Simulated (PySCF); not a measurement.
# Y2O3: how settings move a single point

Which settings matter for Y2O3? Each run alters one on purpose. The structure is generated, not taken from experiment.

Program: PySCF 2.14.0. Level of theory: r2SCAN, Y def2-SVP with ECP28, O def2-SVP; scalar-relativistic core potentials, no spin–orbit coupling. These are calculated values, not measurements.

3 further runs of the same task are left out: 2 for a known fault of the program, 1 that didn't finish.

### Step 1. The system as given

5 atoms, charge 0, spin multiplicity 1.

Angles: Y2–Y1–O3 48.5°, Y2–Y1–O4 48.5°, Y2–Y1–O5 48.5°, O3–Y1–O4 80.8°, O3–Y1–O5 80.8°, O4–Y1–O5 80.8°, Y1–Y2–O3 48.5°, Y1–Y2–O4 48.5°, Y1–Y2–O5 48.5°, O3–Y2–O4 80.8°, O3–Y2–O5 80.8°, O4–Y2–O5 80.8°, Y1–O3–Y2 83.1°, Y1–O4–Y2 83.1°, Y1–O5–Y2 83.1°.

Geometry (Å):

```xyz
5
charge 0, multiplicity 1
Y     0.00000    0.00000    1.36611
Y     0.00000    0.00000   -1.36611
O     1.54274   -0.00001    0.00000
O    -0.77136    1.33606    0.00000
O    -0.77138   -1.33605    0.00000
```

Formal oxidation states: Y +3. An earlier session relaxed this geometry at r2SCAN, Y def2-SVP with ECP28, O def2-SVP (singlet, point group D3h).

The sound run used a (50, 194) grid (finer on f atoms), a threshold of 1e-8 and at most 55 cycles, and ended at -302.306744 Eh.

### Step 2. Altered run 1

run.py (the lines that set the calculation)

```python
mol = gto.M(atom='''
Y      0.00000     0.00000     1.53004
Y      0.00000     0.00000    -1.53004
O      1.72787    -0.00001     0.00000
O     -0.86393     1.49638     0.00000
O     -0.86394    -1.49637     0.00000''',
    basis={'Y': 'def2-SVP', 'O': 'def2-SVP'},
    ecp={'Y': 'def2-SVP'},
    charge=0, spin=0)
mf = dft.RKS(mol, xc='R2SCAN')
mf.grids.atom_grid = (50, 194)
mf = mf.density_fit()  # fitting sets: Y def2-universal-JKFIT, O def2-universal-JKFIT
mf.conv_tol = 1e-08; mf.max_cycle = 55
mf.kernel(dm0)  # dm0: free metal ions and neutral atoms
```

Launch:

```
$ OMP_NUM_THREADS=2 python run.py
```

Log:

```text
init E= -311.350380734687
  HOMO = -0.0852266464153035  LUMO = -0.0694764276949356  gap/eV = 0.42859
cycle= 1 E= -298.865310221684  delta_E= 12.5  |g|= 3.64  |ddm|= 4.19
  HOMO = -0.928251595002378  LUMO = -0.210093835005235  gap/eV = 19.54207
cycle= 2 E= -294.727986995133  delta_E= 4.14  |g|= 5.45  |ddm|= 6.25
  HOMO = -0.320814242913565  LUMO = -0.096636901334626  gap/eV = 6.10018
cycle= 3 E= -301.7782008091  delta_E= -7.05  |g|= 1.23  |ddm|= 3.57
  HOMO = -0.153138784920735  LUMO = -0.0796029471930426  gap/eV = 2.00101
cycle= 4 E= -302.208386712512  delta_E= -0.43  |g|= 0.122  |ddm|= 1.35
  HOMO = -0.130717971840671  LUMO = -0.0694886840949923  gap/eV = 1.66613
cycle= 5 E= -302.210516102825  delta_E= -0.00213  |g|= 0.106  |ddm|= 0.355
  HOMO = -0.137095556193298  LUMO = -0.075603267035122  gap/eV = 1.67329
cycle= 6 E= -302.213259299057  delta_E= -0.00274  |g|= 0.0384  |ddm|= 0.114
  HOMO = -0.136369336207078  LUMO = -0.0762930808718769  gap/eV = 1.63476
cycle= 7 E= -302.2132010193  delta_E= 5.83e-05  |g|= 0.0428  |ddm|= 0.056
  HOMO = -0.136014023255207  LUMO = -0.0765080122432494  gap/eV = 1.61924
cycle= 8 E= -302.21362267539  delta_E= -0.000422  |g|= 0.00677  |ddm|= 0.0343
  HOMO = -0.135759671445246  LUMO = -0.0765593291642171  gap/eV = 1.61092
cycle= 9 E= -302.213632845666  delta_E= -1.02e-05  |g|= 0.00136  |ddm|= 0.0047
  HOMO = -0.135652560203191  LUMO = -0.0765287031465983  gap/eV = 1.60884
cycle= 10 E= -302.21363328413  delta_E= -4.38e-07  |g|= 0.000128  |ddm|= 0.00111
  HOMO = -0.135637971740966  LUMO = -0.0765229445298607  gap/eV = 1.60860
cycle= 11 E= -302.213633288074  delta_E= -3.94e-09  |g|= 1.92e-05  |ddm|= 0.000121
  HOMO = -0.13563524367467  LUMO = -0.0765227794878688  gap/eV = 1.60853
Extra cycle  E= -302.213633286607  delta_E= 1.47e-09  |g|= 8.14e-05  |ddm|= 7.96e-05
converged SCF energy = -302.213633286607
```

Run time: 5.8 s. Hardware: 2 threads of Arm Neoverse V1, shared host.

Changed: the scale of all coordinates (1.12). It converges in 11 cycles, +2.534 eV from the sound run, with a largest force component of 6.70 eV/Å. The setting is unsound, so these numbers aren't the compound's.

### Step 3. Altered run 2

run.py (the lines that set the calculation)

```python
mol = gto.M(atom='''
Y      0.00000     0.00000     1.36611
Y      0.00000     0.00000    -1.36611
O      1.54274    -0.00001     0.00000
O     -0.77136     1.33606     0.00000
O     -0.77138    -1.33605     0.00000''',
    basis={'Y': 'def2-SVP', 'O': 'def2-SVP'},
    ecp={'Y': 'def2-SVP'},
    charge=0, spin=0)
mf = dft.RKS(mol, xc='R2SCAN')
mf.grids.atom_grid = (30, 86)
mf = mf.density_fit()  # fitting sets: Y def2-universal-JKFIT, O def2-universal-JKFIT
mf.conv_tol = 1e-08; mf.max_cycle = 55
mf.kernel(dm0)  # dm0: free metal ions and neutral atoms
```

Launch:

```
$ OMP_NUM_THREADS=2 python run.py
```

Log:

```text
init E= -311.799980058185
  HOMO = -0.0850695298083202  LUMO = -0.0754466408821383  gap/eV = 0.26185
cycle= 1 E= -301.406150126717  delta_E= 10.4  |g|= 2.14  |ddm|= 3.51
  HOMO = -0.595569079865734  LUMO = -0.0615201137225085  gap/eV = 14.53221
cycle= 2 E= -299.065547118865  delta_E= 2.34  |g|= 3.82  |ddm|=    4
  HOMO = -0.164504732079234  LUMO = -0.0519301222565978  gap/eV = 3.06331
cycle= 3 E= -302.297674035281  delta_E= -3.23  |g|= 0.131  |ddm|=  2.7
  HOMO = -0.141021051712727  LUMO = -0.0541655620054825  gap/eV = 2.36346
cycle= 4 E= -302.299839598673  delta_E= -0.00217  |g|= 0.121  |ddm|= 0.309
  HOMO = -0.144414530893915  LUMO = -0.0529901629235764  gap/eV = 2.48778
cycle= 5 E= -302.303193595872  delta_E= -0.00335  |g|= 0.027  |ddm|= 0.105
  HOMO = -0.145993567667162  LUMO = -0.0534733451893811  gap/eV = 2.51760
cycle= 6 E= -302.303285665098  delta_E= -9.21e-05  |g|= 0.0176  |ddm|= 0.0252
  HOMO = -0.147289207939856  LUMO = -0.0539447735195935  gap/eV = 2.54003
cycle= 7 E= -302.303351388567  delta_E= -6.57e-05  |g|= 0.00279  |ddm|= 0.0141
  HOMO = -0.147234648583801  LUMO = -0.0539692487400044  gap/eV = 2.53788
cycle= 8 E= -302.303352798093  delta_E= -1.41e-06  |g|= 0.00109  |ddm|= 0.00266
  HOMO = -0.147322211579109  LUMO = -0.0539684627078735  gap/eV = 2.54028
cycle= 9 E= -302.303353080865  delta_E= -2.83e-07  |g|= 5.17e-05  |ddm|= 0.00114
  HOMO = -0.147317770858109  LUMO = -0.0539670906315772  gap/eV = 2.54020
cycle= 10 E= -302.303353081455  delta_E= -5.9e-10  |g|= 3.03e-06  |ddm|= 4.21e-05
  HOMO = -0.147316944583228  LUMO = -0.053966946995242  gap/eV = 2.54018
Extra cycle  E= -302.303353081448  delta_E= 7.05e-12  |g|= 6.46e-06  |ddm|= 8.09e-06
converged SCF energy = -302.303353081448
```

Wall time 5.1 s (2 threads of Arm Neoverse V1, shared host).

Changed: the integration grid, to (30, 86). It converges in 10 cycles, +0.092 eV from the sound run, with a largest force component of 0.32 eV/Å. The setting is unsound, so these numbers aren't the compound's.

### Step 4. Altered run 3

Edit run.py (the lines that set the calculation) of step 3 so:

```diff
@@ -10,5 +10,5 @@
 mf = dft.RKS(mol, xc='R2SCAN')
-mf.grids.atom_grid = (30, 86)
+mf.grids.atom_grid = (50, 194)
 mf = mf.density_fit()  # fitting sets: Y def2-universal-JKFIT, O def2-universal-JKFIT
 mf.conv_tol = 1e-08; mf.max_cycle = 55
-mf.kernel(dm0)  # dm0: free metal ions and neutral atoms
+mf.kernel(dm0)  # dm0: smeared density
```

Launch:

```
$ OMP_NUM_THREADS=2 python run.py
```

Log:

```text
init E= -302.206022444773
  HOMO = -0.198976594867553  LUMO = -0.0820553926817582  gap/eV = 3.18159
cycle= 1 E= -302.288962274004  delta_E= -0.0829  |g|= 0.27  |ddm|= 0.83
  HOMO = -0.0826024808662602  LUMO = -0.0510608587660974  gap/eV = 0.85829
cycle= 2 E= -302.096125776989  delta_E= 0.193  |g|= 0.984  |ddm|= 1.08
  HOMO = -0.142604722842258  LUMO = -0.0523435134340043  gap/eV = 2.45613
cycle= 3 E= -302.30636602392  delta_E= -0.21  |g|= 0.0401  |ddm|= 0.787
  HOMO = -0.146414838803899  LUMO = -0.0538938017728341  gap/eV = 2.51763
cycle= 4 E= -302.306690227158  delta_E= -0.000324  |g|= 0.016  |ddm|= 0.0534
  HOMO = -0.147133187114452  LUMO = -0.0540194900228567  gap/eV = 2.53375
cycle= 5 E= -302.30674201891  delta_E= -5.18e-05  |g|= 0.00288  |ddm|= 0.0103
  HOMO = -0.147322029183062  LUMO = -0.0539796703842778  gap/eV = 2.53997
cycle= 6 E= -302.306743790031  delta_E= -1.77e-06  |g|= 0.00121  |ddm|= 0.00323
  HOMO = -0.147351412335752  LUMO = -0.0539851238454945  gap/eV = 2.54063
cycle= 7 E= -302.30674406163  delta_E= -2.72e-07  |g|= 0.000478  |ddm|= 0.00118
  HOMO = -0.147387248532649  LUMO = -0.0539974866113037  gap/eV = 2.54126
cycle= 8 E= -302.306744112732  delta_E= -5.11e-08  |g|= 2.48e-05  |ddm|= 0.00044
  HOMO = -0.147386518541186  LUMO = -0.0539956911024697  gap/eV = 2.54129
cycle= 9 E= -302.306744112853  delta_E= -1.21e-10  |g|= 7.27e-06  |ddm|= 2.45e-05
  HOMO = -0.147383927202121  LUMO = -0.0539951272591265  gap/eV = 2.54124
Extra cycle  E= -302.306744112742  delta_E= 1.11e-10  |g|= 2.39e-05  |ddm|= 2.49e-05
converged SCF energy = -302.306744112742
```

Wall time 6 s (2 threads of Arm Neoverse V1, shared host).

Changed: the starting guess (smeared density). It converges in 9 cycles, at the sound run's energy within 0.001 eV, with a largest force component of 0.01 eV/Å. The result survives the change.

### Step 5. Altered run 4

Edit run.py (the lines that set the calculation) of step 4 so:

```diff
@@ -10,5 +10,5 @@
 mf = dft.RKS(mol, xc='R2SCAN')
-mf.grids.atom_grid = (50, 194)
+mf.grids.atom_grid = (10, 14)
 mf = mf.density_fit()  # fitting sets: Y def2-universal-JKFIT, O def2-universal-JKFIT
 mf.conv_tol = 1e-08; mf.max_cycle = 55
-mf.kernel(dm0)  # dm0: smeared density
+mf.kernel(dm0)  # dm0: free metal ions and neutral atoms
```

Launch:

```
$ OMP_NUM_THREADS=2 python run.py
```

Log:

```text
init E= -312.35864739674
  HOMO = -0.0990921080671932  LUMO = -0.0762002952181607  gap/eV = 0.62292
cycle= 1 E= -302.075249562538  delta_E= 10.3  |g|= 2.06  |ddm|= 4.02
  HOMO = -0.433883042449596  LUMO = -0.0770983530301486  gap/eV = 9.70861
cycle= 2 E= -299.675066823818  delta_E=  2.4  |g|= 3.76  |ddm|= 4.42
  HOMO = -0.120364939350692  LUMO = -0.0546340692011898  gap/eV = 1.78863
cycle= 3 E= -302.883109899589  delta_E= -3.21  |g|= 0.537  |ddm|= 3.02
  HOMO = -0.146370673610783  LUMO = -0.0613227257917311  gap/eV = 2.31427
cycle= 4 E= -302.62012817419  delta_E= 0.263  |g|= 1.21  |ddm|= 1.45
  HOMO = -0.134762513123056  LUMO = -0.0652625676157452  gap/eV = 1.89119
cycle= 5 E= -302.949329790939  delta_E= -0.329  |g|= 0.0725  |ddm|= 1.04
  HOMO = -0.131446121963535  LUMO = -0.0615460476516182  gap/eV = 1.90208
cycle= 6 E= -302.950594524352  delta_E= -0.00126  |g|= 0.0291  |ddm|= 0.131
  HOMO = -0.134074208825282  LUMO = -0.062460425294403  gap/eV = 1.94871
cycle= 7 E= -302.9507740494  delta_E= -0.00018  |g|= 0.0113  |ddm|= 0.0342
  HOMO = -0.133431551868443  LUMO = -0.0624144603872295  gap/eV = 1.93247
cycle= 8 E= -302.950805450029  delta_E= -3.14e-05  |g|= 0.00203  |ddm|= 0.0111
  HOMO = -0.133311682641538  LUMO = -0.0623353229684397  gap/eV = 1.93137
cycle= 9 E= -302.950806633454  delta_E= -1.18e-06  |g|= 0.00131  |ddm|= 0.00478
  HOMO = -0.133330275662121  LUMO = -0.0623490465723365  gap/eV = 1.93150
cycle= 10 E= -302.95080648969  delta_E= 1.44e-07  |g|= 0.00158  |ddm|= 0.00248
  HOMO = -0.133360941297631  LUMO = -0.0623721724512841  gap/eV = 1.93170
cycle= 11 E= -302.95080709095  delta_E= -6.01e-07  |g|= 0.000113  |ddm|= 0.00156
  HOMO = -0.133360693978363  LUMO = -0.0623739134406604  gap/eV = 1.93165
cycle= 12 E= -302.950807096155  delta_E= -5.2e-09  |g|= 3.18e-05  |ddm|= 0.000324
  HOMO = -0.133360686237029  LUMO = -0.062372450557051  gap/eV = 1.93169
Extra cycle  E= -302.950807095599  delta_E= 5.56e-10  |g|= 6.04e-05  |ddm|= 0.000112
converged SCF energy = -302.950807095599
```

It took 5 s on 2 threads of Arm Neoverse V1, shared host.

Changed: the integration grid, to (10, 14). It converges in 12 cycles, -17.526 eV from the sound run, with a largest force component of 23.90 eV/Å. The setting is unsound, so these numbers aren't the compound's.

### Step 6. Side by side

| run | changed | ending | energy change (eV) | cycles | time | usable |
| --- | --- | --- | --- | --- | --- | --- |
| 1 | the scale of all coordinates | converged | +2.534 | 11 | 5.8 s | no |
| 2 | the integration grid | converged | +0.092 | 10 | 5.1 s | no |
| 3 | the starting guess | converged | 0.000 | 9 | 6 s | yes |
| 4 | the integration grid | converged | -17.526 | 12 | 5 s | no |

1 of 4 altered runs gives a usable result. 3 ended normally with numbers unfit to quote.
